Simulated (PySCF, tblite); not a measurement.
# C5H12SSeSi: geometry, infrared bands and NMR shifts

Wanted: the infrared bands and NMR shifts of C5H12SSeSi (`C[C@@H]1C[Se]CC[Si@H]1S`), by calculation.

The runs use tblite 0.8.0 and PySCF 2.14.0, with density-fitted response routines of our own; the level of theory stands in each step. All values are computed, except where a source is named. Atoms are numbered from 0 throughout.

## 1. The molecule as given

20 atoms, charge 0, multiplicity 1; geometry from: force field or distance geometry start.

Bonds of the start (Å): C0–C1 1.52, C1–C2 1.55, C2–Se3 1.96, Se3–C4 1.96, C4–C5 1.53, C5–Si6 1.87, Si6–S7 2.14, Si6–C1 1.88, C0–H8 1.11, C0–H9 1.12, C0–H10 1.12, C1–H11 1.10, C2–H12 1.12, C2–H13 1.11, C4–H14 1.11, C4–H15 1.12, C5–H16 1.12, C5–H17 1.11, Si6–H18 1.48, S7–H19 1.41.

## 2. Geometry optimisation with GFN2-xTB

The job: settings as JSON, then the geometry in Å.

```
{"job": {"kind": "relax", "xc": "GFN2-xTB", "basis": "xTB"}, "charge": 0, "multiplicity": 1}
C     -2.293900    -0.583700     0.525700
C     -0.947600    -0.495600    -0.180100
C     -0.040600    -1.682300     0.244200
Se     1.575700    -1.757300    -0.856100
C      2.363300    -0.173100    -0.020600
C      1.623800     1.094400    -0.459700
Si    -0.104600     1.135300     0.240900
S     -1.191600     2.771500    -0.612000
H     -2.176600    -0.547200     1.632000
H     -2.954900     0.261100     0.210000
H     -2.817900    -1.529900     0.253000
H     -1.109900    -0.539300    -1.267400
H      0.214200    -1.614800     1.327700
H     -0.593500    -2.632600     0.078800
H      3.416800    -0.094300    -0.363100
H      2.363000    -0.269000     1.091000
H      2.177900     1.990400    -0.084400
H      1.575200     1.138600    -1.565100
H     -0.035200     1.292200     1.710800
H     -1.048600     2.246100    -1.908900
```

Launch:

```
OMP_NUM_THREADS=1 python probes_run.py task.json out
```

The driver reads the jobs from task.json and runs them one after another.

**Question.** This job is followed by: GFN2-xTB harmonic vibrations, gas phase; GIAO PBE0/pcSseg-1 NMR shielding, non-relativistic, gas phase. What will the session give for the following? strongest single infrared mode (GFN2-xTB); zero-point energy (GFN2-xTB); 13C shifts against TMS (PBE0/pcSseg-1); 1H shifts against TMS (PBE0/pcSseg-1, means over atoms taken as alike); 77Se shifts against Me2Se (PBE0/pcSseg-1); 29Si shifts against TMS (PBE0/pcSseg-1); 33S shifts against CS2 (PBE0/pcSseg-1).

The runs gave:

```
                                                              quantity                                                            value
                             strongest single infrared mode (GFN2-xTB)                                            2264 cm⁻¹, 211 km/mol
                                          zero-point energy (GFN2-xTB)                                                    97.1 kcal/mol
                                13C shifts against TMS (PBE0/pcSseg-1)                                 40.9, 33.7, 33.5, 26.4, 20.1 ppm
1H shifts against TMS (PBE0/pcSseg-1, means over atoms taken as alike)  4.37, 2.89, 2.71, 2.66, 2.56, 1.66, 1.38, 1.25, 1.22, -0.11 ppm
                             77Se shifts against Me2Se (PBE0/pcSseg-1)                                                          255 ppm
                               29Si shifts against TMS (PBE0/pcSseg-1)                                                         -0.6 ppm
                                33S shifts against CS2 (PBE0/pcSseg-1)                                                         -243 ppm
```

In words: The optimisation took 41 steps and gained 0.278 eV; among the close pairs (by a distance rule), S7–H19 changed most, from 1.407 to 1.324 Å. No mode is imaginary among the 54: a minimum at this level. The strongest single mode, at 2264 cm⁻¹, moves mainly H18. GFN2-xTB is a fitted tight-binding method: band positions and strengths are rough. Its intensities can rank the bands wrongly. At PBE0/pcSseg-1: The largest span, 634 ppm, is at Se3, where the paramagnetic term is -1495 ppm. Spin-orbit coupling is left out, which matters for shieldings and couplings at and beside the heavy atoms.

Wall times with 20 atoms in the input: PBE0/pcSseg-1 NMR shielding in PySCF, 1.8 min, on one thread of Arm Neoverse N1. The hosts were shared with other jobs, which can slow a run.
